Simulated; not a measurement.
# Al2Si2Pb: one run, from forces to fields

Aim: for Al2Si2Pb, a known cell with elements exchanged on some sites, find its forces, its levels, and how its atoms share the electrons. The atoms and the cell stay fixed.

All numbers below are computed with an electronic-structure code (DFT, PBE, collinear spin, plane waves, PAW).

### Step 1. The system as given

Cell: a = 6.879 Å, b = 7.384 Å, c = 3.479 Å, α = 92.11°, β = 90.11°, γ = 88.61°. First neighbours, in Å of the first eight atoms: Pb1: 3 Si at 2.52 to 2.85; Pb2: 4 Si at 2.71 to 3.14, 6 Al at 2.87 to 3.22; Si3: 6 Al at 2.43 to 2.86, 2 Pb at 2.73 to 2.74, 1 Si at 2.77; Si4: 1 Si at 2.26, 6 Al at 2.69 to 2.82, 1 Pb at 2.71; Si5: 4 Al at 2.23 to 2.80, 1 Pb at 2.52, 1 Si at 2.77; Si6: 1 Si at 2.26, 5 Al at 2.60 to 2.95, 2 Pb at 2.80 to 2.85; Al7: 6 Si at 2.43 to 2.95, 1 Pb at 2.87; Al8: 5 Si at 2.68 to 2.86.

Structure file:

```
CELL_PARAMETERS angstrom
6.87827 0.08644 -0.00572
0.08644 7.38229 -0.13394
-0.00279 -0.06523 3.47814
ATOMIC_POSITIONS crystal
Pb 0.98626 0.98414 0.01629
Pb 0.48760 0.52283 0.95269
Si 0.36900 0.88013 0.95587
Si 0.11947 0.40674 0.02519
Si 0.65425 0.13255 0.10181
Si 0.87952 0.61480 0.93360
Al 0.18163 0.68820 0.51784
Al 0.32009 0.18077 0.49129
Al 0.83166 0.29641 0.51487
Al 0.67150 0.79571 0.44667
```

The cell carries a charge of +1 e on a uniform background.

It is a restart: the density comes from an earlier run on this cell. In it: no atom with a moment over 0.3 μB. Earlier runs from 2 starts met this one state alone.

### Step 2. Self-consistent run

The input, input.yaml:

```yaml
crystal:
  lattice:
    - [6.878267, 0.086442, -0.005723]
    - [0.086442, 7.382285, -0.133941]
    - [-0.002787, -0.065227, 3.478136]
  atoms:
    - { symbol: Pb, position: [0.986257, 0.984144, 0.016292], spin: 0.1 }
    - { symbol: Pb, position: [0.487604, 0.522834, 0.952688], spin: 0.1 }
    - { symbol: Si, position: [0.369004, 0.880127, 0.955871], spin: 0.1 }
    - { symbol: Si, position: [0.119465, 0.406742, 0.025187], spin: 0.1 }
    - { symbol: Si, position: [0.65425, 0.132548, 0.101808], spin: 0.1 }
    - { symbol: Si, position: [0.879522, 0.614803, 0.933604], spin: 0.1 }
    - { symbol: Al, position: [0.181627, 0.688205, 0.517836], spin: 0.1 }
    - { symbol: Al, position: [0.320085, 0.18077, 0.491295], spin: 0.1 }
    - { symbol: Al, position: [0.83166, 0.296408, 0.514865], spin: 0.1 }
    - { symbol: Al, position: [0.671503, 0.795712, 0.446666], spin: 0.1 }
kpoints:
  mp_grid: { grid: [3, 3, 5], shift: [0.5, 0.5, 0.5] }
magnetization:
  spin_polarized: true
scf:
  occupations: { method: fermi_dirac, width: 0.0345 }
  lower_state_search: "off"
  max_iter: 200
hamiltonian:
  pseudopotentials: { kind: paw }
  xc: pbe
basis:
  ecutwfc: 420
  fft_grid_basis: typed
total_charge: 1.0
output:
  forces: true
  stress: true
  eigenvalues: true
  bader: true
  populations: true
  elf: true
  write_potential: true
  volumetric_format: npy
  dos:
    e_range: [-12, 8]
    de: 0.05
    projected: { site_lists: { Al: [Al], Pb: [Pb], Si: [Si] } }
checkpoint:
  read: saved_state
```

Standard output:

```text
Warning: checkpoint.read: basis.xc_grid differs: saved 1, current 2 (points along each axis for each point of the dense box; where the key is left out runs that use forces, runs that use the stress, dielectric runs by a finite field, finite-displacement phonons, runs of phonons.displacement_patterns under a GGA or a meta-GGA, phonons by method: dfpt, dielectric runs by the response, runs on support functions, runs on PAW files under a meta-GGA or a hybrid on one, runs at kind: all_electron or under a hybrid on a GGA, runs under a text's formulas of a gradient, and runs on PAW files that evaluate rPW86 or Becke's exchange or LYP's correlation can take a finer level, which can go by the root key accuracy; a number is taken as typed: the saved number, typed, holds this deck to the state's level, where the deck is accepted there); the SCF iterates at this deck's level from the saved density; a trajectory continued from that state goes on on another energy surface; basis.xc_grid: 1, typed and accepted, keeps it on the saved one
Warning: RAYON_NUM_THREADS=2 ignored (pool sized by the plan → 2); use --threads N
Engine: dft, x86_64-unknown-linux-gnu
Pseudopotentials: kind: paw
Pseudopotential: Pb, paw, valence charge 14, recommended cutoff 420 eV (normal), Pb.paw
Pseudopotential: Si, paw, valence charge 4, recommended cutoff 420 eV (normal), Si.paw
Pseudopotential: Al, paw, valence charge 3, recommended cutoff 420 eV (normal), Al.paw
Functional definition: PBE
  parameter kappa = 0.804
  parameter beta = 0.06672455060314922
  exchange = pbe_x(kappa = kappa, mu = beta*pi^2/3)
  correlation = pbe_c(beta = beta)
Crystal: 10 atoms, lattice volume = 176.524 Å³
Basis set: ecut = 420 eV, 3443 PW (Γ), exchange–correlation on 96×100×48 points (8 copies of the dense FFT grid, shifted against one another)
Bands: 38, of which v1, the nominal top of the filled ones, is band 28 counted from 1 (27 counted from 0)
Symmetry: 1 space group operations
Space group: P1 (ITA 1), of the structure as read, at distance tolerance 5.6e-5 Å
Magnetic group: BNS 1.1 (UNI 1), of the structure as read, at distance tolerance 5.6e-5 Å
k-points: 23 of 45 (time reversal used)
Non-local potential: Pb, projectors of the file, l = 0: 2, l = 1: 2, l = 2: 2, l = 3: 2
Non-local potential: Si, projectors of the file, l = 0: 2, l = 1: 2, l = 2: 2
Non-local potential: Al, projectors of the file, l = 0: 2, l = 1: 2, l = 2: 1
PAW form: soft (Blöchl's): semilocal exchange-correlation on the pseudo side does not see the compensation charge
PAW one-centre angular grid: Pb, 590 points (default); XC on 64 Gauss nodes
PAW one-centre angular grid: Si, 110 points (default); XC on 64 Gauss nodes
PAW one-centre angular grid: Al, 110 points (default); XC on 64 Gauss nodes
Initial density: read from a saved state, or passed on in memory by an earlier SCF of this step, an earlier step, the calling program or the single point that the run made first
Starting moments: Σ|m| = 1 μB on 10 of 10 sites; this step starts from the density that it was given
Initial wavefunctions: pseudopotential atomic-orbital guess
Functional: x = pbe(κ = 0.804, μ = 0.2195149727645171), c = pbe(β = 0.06672455060314922)
iter 1 solved again at ethr=5.99e-7 eV; its pass at ethr=3.10e-3 eV (dr2=3.29e-4 eV) is discarded
SCF iter   1: F=—  HF=-28510.761841 eV  |F-HF|=—  |Δ(HF+E_count)|=         —  Δρ=1.89e-4 (↑1.87e-4 ↓1.89e-4)  dr2=4.79e-4  dr2_m=3.98e-7  M=-0.000 μB ∫|m|=0.000 μB  β_m=0.30  ethr=5.99e-7  ⟨swp⟩=3.4  Hψ=14968  notcnv=0
preconditioner: auto → Kerker (q_TF=auto, 2.246 Å⁻¹)  [metal: Δε(μ)=0.057 eV  Ē_g=11.734 eV  σ=0.035 eV  W_gap=0.36  n_scr=38 (ndim 8)  ℏωp=20.7 eV  f_vac=0.000  D(μ)=3.29/eV (n_scr^D=14)]
spin=Collinear: Kerker preconditioning applied to the charge; magnetization (m = ρ↑ − ρ↓) channel mixes plain (no charge-response kernel on spin).
SCF iter   2: F=—  HF=-28510.761839 eV  |F-HF|=—  |Δ(HF+E_count)|=   1.08e-6  Δρ=1.39e-4 (↑1.37e-4 ↓1.39e-4)  dr2=2.78e-4  dr2_m=1.97e-7  M=-0.000 μB ∫|m|=0.000 μB  β_m=0.30  ethr=5.99e-7  ⟨swp⟩=1.0  Hψ=1748  notcnv=0
SCF iter   3: F=—  HF=-28510.761818 eV  |F-HF|=—  |Δ(HF+E_count)|=   2.17e-5  Δρ=3.26e-5 (↑3.26e-5 ↓3.13e-5)  dr2=7.35e-6  dr2_m=9.73e-8  M=-0.000 μB ∫|m|=0.000 μB  β_m=0.30  ethr=5.06e-7  ⟨swp⟩=2.0  Hψ=2324  notcnv=0
SCF iter   4: F=—  HF=-28510.761816 eV  |F-HF|=—  |Δ(HF+E_count)|=   1.84e-6  Δρ=2.24e-5 (↑2.24e-5 ↓2.14e-5)  dr2=2.87e-6  dr2_m=4.82e-8  M=-0.000 μB ∫|m|=0.000 μB  β_m=0.30  ethr=1.34e-8  ⟨swp⟩=2.3  Hψ=2641  notcnv=0
SCF iter   5: F=—  HF=-28510.761816 eV  |F-HF|=—  |Δ(HF+E_count)|=   4.68e-7  Δρ=7.11e-6 (↑7.11e-6 ↓6.65e-6)  dr2=1.37e-7  dr2_m=2.39e-8  M=-0.000 μB ∫|m|=0.000 μB  β_m=0.30  ethr=5.22e-9  ⟨swp⟩=2.6  Hψ=2868  notcnv=0
iter 6 did not close the SCF: its close was put off for a magnetic moment that had not settled (scf_convergence_deferred on its scf_iter line)
SCF iter   6: F=-28510.761817 eV  HF=-28510.761817 eV  |F-HF|=1.33e-7  |Δ(HF+E_count)|=   2.25e-7  Δρ=3.30e-6 (↑3.26e-6 ↓3.30e-6)  dr2=2.81e-8  dr2_m=1.18e-8  M=-0.000 μB ∫|m|=0.000 μB  β_m=0.30  ethr=1.82e-10  ⟨swp⟩=11.0  Hψ=11929  notcnv=0
iter 7 did not close the SCF: its close was put off for a magnetic moment that had not settled (scf_convergence_deferred on its scf_iter line)
SCF iter   7: F=-28510.761817 eV  HF=-28510.761817 eV  |F-HF|=7.73e-8  |Δ(HF+E_count)|=   6.91e-8  Δρ=2.26e-6 (↑2.08e-6 ↓2.26e-6)  dr2=3.78e-9  dr2_m=5.89e-9  M=-0.000 μB ∫|m|=0.000 μB  β_m=0.30  ethr=5.11e-11  ⟨swp⟩=6.1  Hψ=10205  notcnv=0
Mixer restart at iter 7: flushing history
spin-set hold released at iteration 7 (site moments contracting): the magnetisation degrees of freedom join the quasi-Newton model from the next iteration; the mixer history was flushed
iter 8 did not close the SCF: its close was put off for a magnetic moment that had not settled (scf_convergence_deferred on its scf_iter line)
SCF iter   8: F=-28510.761817 eV  HF=-28510.761817 eV  |F-HF|=3.90e-8  |Δ(HF+E_count)|=   4.02e-8  Δρ=1.61e-6 (↑1.48e-6 ↓1.61e-6)  dr2=2.15e-9  dr2_m=2.93e-9  M=-0.000 μB ∫|m|=0.000 μB  β_m=0.65  ethr=6.87e-12  ⟨swp⟩=5.0  Hψ=8841  notcnv=0
SCF iter   9: F=-28510.761817 eV  HF=-28510.761817 eV  |F-HF|=3.64e-12  |Δ(HF+E_count)|=   4.10e-8  Δρ=1.12e-7 (↑1.12e-7 ↓1.06e-7)  dr2=1.09e-10  dr2_m=3.15e-12  M=-0.000 μB ∫|m|=0.000 μB  ethr=3.91e-12  ⟨swp⟩=5.8  Hψ=9407  notcnv=0
WARN: the starting moments were not kept: the SCF closed with an absolute magnetisation of 3.1e-6 μB, where they sum to 1 μB in size (10 sites). That is at most 0.1 of that sum. Measured as dr2_m measures the in/out step, that magnetisation stands 2.0e-13 eV from none, at or under the dr2_threshold of 1.0e-7 eV: it is no larger than a step whose dr2_m would equal this threshold. The system may hold no moment; this SCF shows only that its start led to no more than that. This SCF took its magnetisation from a saved state (the deck's checkpoint.read, a session's seed or a resume), or from the single point or search that the run made first, and not from the starting moments. Where the run's atoms have moved since that state, how it is taken is a key of its own (checkpoint.density_extrapolation: follow_atoms, where typed, takes the whole of its magnetisation to them with its atoms, but for some exceptions; the density_extrapolation keyword of a session's seed is the same key). To be rid of a resumed run's state, run its deck in a fresh run directory. To be rid of the state of a single point that the run made first, give starting moments in the input or, where a deck that gives them still makes one, type scf.lower_state_search: off. To try another start, run it without that state.
SCF 1 converged in 9 iterations: F = -28510.761817 eV  dr2 = 1.09e-10
SCF converged after 9 iterations
Magnetization: -0.0000 μB (27.5000 up, 27.5000 down)
Absolute magnetization: 0.0000 μB (∫|ρ↑−ρ↓|, with the PAW one-centre terms)
Spin contamination: 0.0000 ħ² per cell (⟨S²⟩ above its minimum at these occupations)
Per-site moments (μB) at R_I (Å): [(-4.4824435118506104e-9, 1.0404534644891903), (-1.2460466450799203e-8, 1.1171863818799461), (-3.167471675534139e-8, 1.0031232780331358), (-1.3357532294947304e-8, 0.9312830576625999), (-4.703101348475778e-8, 0.9182080848766426), (-5.7597597293031655e-9, 0.9312830576625999), (1.2448766294486252e-8, 1.0031232780331358), (-5.123494272726171e-8, 1.1055258185786119), (9.284674493356637e-9, 0.9182080848766426), (-3.8701661111138775e-8, 1.0723687935888713)]
Free energy (F): -28510.761817 eV
Harris-Foulkes:  -28510.761817 eV  (|F-HF|=3.64e-12)
Internal energy: -28510.747618 eV  (E = F + TS)
E sigma→0 (E₀):  -28510.754717 eV
Entropy (-TS):   -0.014199 eV (-1.420 meV/atom)
Fermi energy:    10.192322 eV
--- Per-component energies (eV) ---
  E_band       = 44.285566
  E_kinetic    = 831.181137
  E_local      = -2627.023983  (includes V_loc(G=0)·N_el)
  E_nonlocal   = 845.149399
  E_hartree    = 1128.358171
  E_xc         = -817.165225
  E_vxc        = -562.983107  (∫ρ·V_xc dr)
  E_paw        = -24733.534821  (= ΣΔE_a)
  E_vpaw       = -698.754393  (= ΣTr[D̂ρ^β])
  E_aug_tail   = 0.000117  (compensation charges beyond the density's cutoff)
  E_ewald      = -3137.712413
  E_smearing   = -0.014199  (= −TS)
  E_closure    = 0.000000  (closes the sum)
  E_deformation_potential = 16.871164  (in the stress; not in F)
  Σ components = -28510.761817   (vs F -28510.761817, Δ=0.00e0)
--- Forces (eV/Å), atoms counted from 1 ---
  atom   1  Pb     1.29402213    -0.18064313    -0.26203080
  atom   2  Pb     0.79315804    -1.42894661     0.16161456
  atom   3  Si     1.38584800     1.53578052     0.27553311
  atom   4  Si    -0.13873361    -1.11245993     0.24680235
  atom   5  Si    -3.49480182    -1.07373019    -1.63544852
  atom   6  Si    -0.30177718     0.14240603     0.03057690
  atom   7  Al    -0.75642180    -0.34749271    -1.02783734
  atom   8  Al     0.16259486    -0.31232739     0.23940454
  atom   9  Al     1.39744185     1.91480683     1.88252537
  atom  10  Al    -0.34132886     0.86260296     0.08885862
  max |Σ_I F_I| component: 3.61e-6 eV/Å
--- Stress (GPa, compression-positive) ---
       21.665016      -0.204410       1.376833
       -0.204410      13.576280       2.791180
        1.376833       2.791180      12.792727
  P = ⅓ Tr σ = 16.0113 GPa (160.113 kbar)
--- Band table (eV; the first three rows and the last of 46) ---
  k-point 0 ↑: bands = ["-6.9758", "-6.8203", "-6.7996", "-6.7951", "-6.7629", "-6.7147", "-6.7094", "-6.6582", "-6.6344", "-6.6124", "-2.3846", "-0.7796", "-0.0921", "0.9769", "2.0308", "2.4139", "3.8494", "4.5374", "5.9308", "6.9568", "8.0255", "8.3846", "9.0164", "9.6216", "10.1397", "10.3886", "10.6387", "11.0486", "11.3231", "12.2623", "12.3755", "12.4460", "12.8673", "13.3081", "13.3501", "13.7904", "14.2547", "14.4547"]
  k-point 1 ↑: bands = ["-6.9433", "-6.7975", "-6.7872", "-6.7709", "-6.7234", "-6.7104", "-6.7037", "-6.6809", "-6.6751", "-6.6342", "-1.4908", "0.0309", "0.7268", "1.7715", "2.9088", "3.2056", "4.3415", "4.6927", "5.4242", "6.1751", "6.7533", "6.9427", "7.3323", "8.0134", "8.6282", "8.8556", "9.4172", "9.7760", "10.2129", "10.7449", "11.1144", "11.8565", "11.9811", "12.5769", "13.3865", "13.5019", "14.0675", "14.4561"]
  k-point 2 ↑: bands = ["-6.9339", "-6.8248", "-6.7839", "-6.7786", "-6.7557", "-6.7465", "-6.7294", "-6.6886", "-6.6015", "-6.5469", "-0.5137", "0.9114", "1.6346", "2.2037", "2.9778", "3.8058", "4.0584", "4.4623", "4.8564", "5.4618", "5.9608", "6.4754", "6.6528", "6.9993", "7.9437", "8.2627", "8.8277", "9.0717", "10.0319", "10.3715", "11.1316", "11.7368", "12.1314", "12.6289", "12.9322", "13.1586", "13.5203", "14.2640"]
  k-point 22 ↓: bands = ["-6.9324", "-6.8248", "-6.7830", "-6.7798", "-6.7569", "-6.7449", "-6.7293", "-6.6899", "-6.5979", "-6.5468", "0.2751", "0.5189", "0.7564", "1.6060", "3.4731", "3.7013", "3.7512", "4.1345", "6.0141", "6.2580", "6.5593", "6.9617", "7.3997", "7.7366", "8.1529", "8.4888", "8.7356", "8.9604", "9.0116", "9.7384", "10.0290", "10.0973", "10.9888", "10.9963", "12.4434", "13.0561", "13.4268", "13.6535"]
--- Löwdin populations: 10 sites ---
  site symbol       q [e]    m [muB]
     0     Pb     13.6810     0.0000
     1     Pb     13.6936     0.0000
     2     Si      4.0032    -0.0000
     3     Si      3.9839    -0.0000
     4     Si      4.0223    -0.0000
     5     Si      3.9848    -0.0000
     6     Al      2.7611     0.0000
     7     Al      2.7735    -0.0000
     8     Al      2.7385     0.0000
     9     Al      2.7746    -0.0000
  spilling = 0.010607 (of n_electrons = 55.000000)
--- Bader charges: 10 sites ---
  site symbol  charge [e]  shift [e]    m [muB]
     0     Pb     -0.0237     0.0003     0.0000
     1     Pb     -0.0159     0.0014     0.0000
     2     Si     -0.9653     0.0093     0.0000
     3     Si     -0.8186     0.0148     0.0000
     4     Si     -0.9878     0.0070     0.0000
     5     Si     -0.9613     0.0042     0.0000
     6     Al      1.2830     0.0078     0.0000
     7     Al      0.9969     0.0111     0.0000
     8     Al      1.3278     0.0080     0.0000
     9     Al      1.1649     0.0100     0.0000
  estimated error of the sums over rays = 8.5e-4 e
```

Run time: 60 s. Hardware: 2 threads of an x86-64 CPU, shared host; peak memory 0.58 GiB.

### Step 3. Forces

Sizes of the largest forces and where they point against the nearest neighbour:

| atom | force (eV/Å) | nearest | distance (Å) | direction |
| --- | --- | --- | --- | --- |
| Si5 | 4.005 | Al9 | 2.23 | away from it |
| Al9 | 3.027 | Si5 | 2.23 | away from it |
| Si3 | 2.087 | Al7 | 2.43 | away from it |
| Pb2 | 1.642 | Si4 | 2.71 | across |
| Pb1 | 1.333 | Si5 | 2.52 | away from it |
| Al7 | 1.323 | Si3 | 2.43 | away from it |
| Si4 | 1.148 | Si6 | 2.26 | away from it |
| Al10 | 0.932 | Si6 | 2.60 | (others are as near) |

### Step 4. Density of states

Counts of states in windows (eV from the Fermi level; tetrahedra), total and projected:

| from | to | total | Al s | Al p | Pb p | Si s | Si p |
| --- | --- | --- | --- | --- | --- | --- | --- |
| -8.0 | -7.0 | 2.43 | 0.27 | 0.33 | 0.31 | 0.53 | 0.67 |
| -7.0 | -6.0 | 1.90 | 0.24 | 0.23 | 0.20 | 0.39 | 0.59 |
| -6.0 | -5.0 | 3.85 | 0.62 | 0.57 | 0.49 | 0.43 | 1.45 |
| -5.0 | -4.0 | 2.69 | 0.33 | 0.53 | 0.35 | 0.27 | 1.07 |
| -4.0 | -3.0 | 3.87 | 0.46 | 0.72 | 0.55 | 0.33 | 1.52 |
| -3.0 | -2.0 | 3.42 | 0.40 | 0.69 | 0.47 | 0.28 | 1.33 |
| -2.0 | -1.0 | 4.48 | 0.62 | 0.95 | 0.58 | 0.35 | 1.63 |
| -1.0 | 0.0 | 4.30 | 0.57 | 0.96 | 0.63 | 0.30 | 1.49 |
| 0.0 | 1.0 | 4.19 | 0.50 | 1.01 | 0.57 | 0.32 | 1.44 |
| 1.0 | 2.0 | 4.22 | 0.53 | 1.22 | 0.62 | 0.29 | 1.07 |

The bands computed are complete only to about 3.0 eV above the Fermi level.

### Step 5. Charges

Gathered by element (positive charge: electrons given up): Löwdin charges also hold the electrons that the projection spills.

| element | atoms | Bader charge (e) | Bader volume (Å³) | Löwdin charge (e) |
| --- | --- | --- | --- | --- |
| Pb | 2 | -0.02 | 23.2 to 23.4 | +0.31 to +0.32 |
| Si | 4 | -0.99 to -0.82 | 20.6 to 21.8 | -0.02 to +0.02 |
| Al | 4 | +1.00 to +1.33 | 10.2 to 13.4 | +0.22 to +0.26 |

The Löwdin projection spills 1.1 % of the electrons and depends on the orbitals chosen; where it disagrees with Bader's partition, neither is an observable.

### Step 6. Maps of the fields

Maps in the plane spanned by b and c at height 0.654 along a (axes of the input's cell), one cell: b runs left to right (22 points from zero), c bottom to top (11 points), 92° apart. Near the nuclei they are pseudo-fields.

Valence density. Ten steps from '0' (0.05 e/Å³) to '9' (0.45 e/Å³), finer at the low end (step k begins (100^(k/10) - 1)/99 of the way up):
```
8999998767899987666667
7889987667899887777666
6677777667788777777766
5566777666666777777776
6667777665555677655676
7778888765445577544577
8899998765455677644688
8999999765566778766788
9986899766778888877778
9960799767889887777778
8987898767899987766667
```

ELF. Ten even steps from '0' (0.04) to '9' (0.82):
```
6878997322333332222224
4789986322333333344333
2456764322333234666653
2123444332222246633564
3223454432211245100165
5456787532111244033067
7778998631111245100188
8865899631122346411588
9734488521233345644567
8647378422333333433346
7744587322333332221225
```

Atoms within 0.2 Å of the plane, in fractions of b and c: Si at (0.13, 0.10), Al at (0.80, 0.45).

At the density minimum on some short contacts:

| contact | length (Å) | minimum at (fraction) | density (e/Å³) | ELF |
| --- | --- | --- | --- | --- |
| Si5–Al9 | 2.226 | none clear | – | – |
| Si4–Si6 | 2.258 | none clear | – | – |
| Pb1–Si5 | 2.522 | none clear | – | – |
| Pb2–Al7 | 2.865 | none clear | – | – |

### Step 7. Outcome

```
                                                 quantity                                             value
                                            largest force                                 4.005 eV/Å on Si5
                                                character                                             metal
density of states, mean within 0.25 eV of the Fermi level                               4.9 per eV per cell
                                            Bader charges  Pb -0.02, Si -0.99 to -0.82, Al +1.00 to +1.33 e
                                                  moments                                              none
```

In words: Bands cross the Fermi level: a metal; within 0.25 eV of the Fermi level the density of states averages 4.9 per eV per cell, mostly Si p (36 %), Al p (23 %) and Pb p (14 %). Forces reach 4.0 eV/Å, so the geometry is far from rest and the levels are not those of the relaxed cell. By Bader's partition Al gives up most (+1.19 e) and Si takes most (-0.93 e). Si5 feels the largest force, 4.01 eV/Å, so the positions are not relaxed. The geometry is far from any minimum; its shortest contact is 2.23 Å. The state carries no moments.

Limits of this run: the k mesh is coarse for a cell without a gap; charged cell with a uniform background.
